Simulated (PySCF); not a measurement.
# C2H10N2Si: the cost of one run

Programs: PySCF 2.14.0, with density-fitted response routines of our own. Each step states its level of theory. These are calculated values for one molecule in the gas phase, unless marked as measured. Atoms are numbered from 0 throughout.

## 1. The starting structure

15 atoms, charge 0, multiplicity 1; geometry from: GFN2-xTB. The atoms were then displaced at random by about 0.01 Å, so the start is not that level's minimum.

Bonds of the start (Å): C0–C1 1.53, C1–N2 1.43, N2–Si3 1.76, Si3–N4 1.70, C0–H5 1.11, C0–H6 1.06, C0–H7 1.10, C1–H8 1.11, C1–H9 1.10, N2–H10 0.99, Si3–H11 1.48, Si3–H12 1.47, N4–H13 0.99, N4–H14 1.00.

## 2. Optimising the geometry at PBE0-D3(BJ)/def2-SVP

Job settings and geometry (Å):

```
{"job": {"xc": "PBE0", "basis": "def2-SVP", "d3": "d3bj", "grid": 1, "shake": 0.01, "kind": "geom"}, "charge": 0, "multiplicity": 1}
C     -2.104140    -0.483350    -0.498310
C     -1.255420     0.669840     0.033140
N      0.083600     0.638240    -0.464480
Si     1.352790    -0.365360     0.217020
N      2.708130     0.024470    -0.730060
H     -3.134390    -0.380730    -0.098710
H     -1.688920    -1.420090    -0.222990
H     -2.167770    -0.402590    -1.593110
H     -1.208630     0.615670     1.143690
H     -1.703990     1.635690    -0.221900
H      0.128440     0.767310    -1.448020
H      1.346160    -0.023920     1.657780
H      1.165020    -1.815270     0.059240
H      3.539070    -0.475060    -0.514350
H      2.924710     0.997780    -0.831830
```

Run with:

```console
$ OMP_NUM_THREADS=1 python probes_run.py task.json out
```

This one command runs all jobs of the session in turn.

Q: Estimate the wall time and peak memory of this first job on 1 thread of Arm Neoverse V1, shared host.

About 52 s, with a peak of 0.52 GiB.
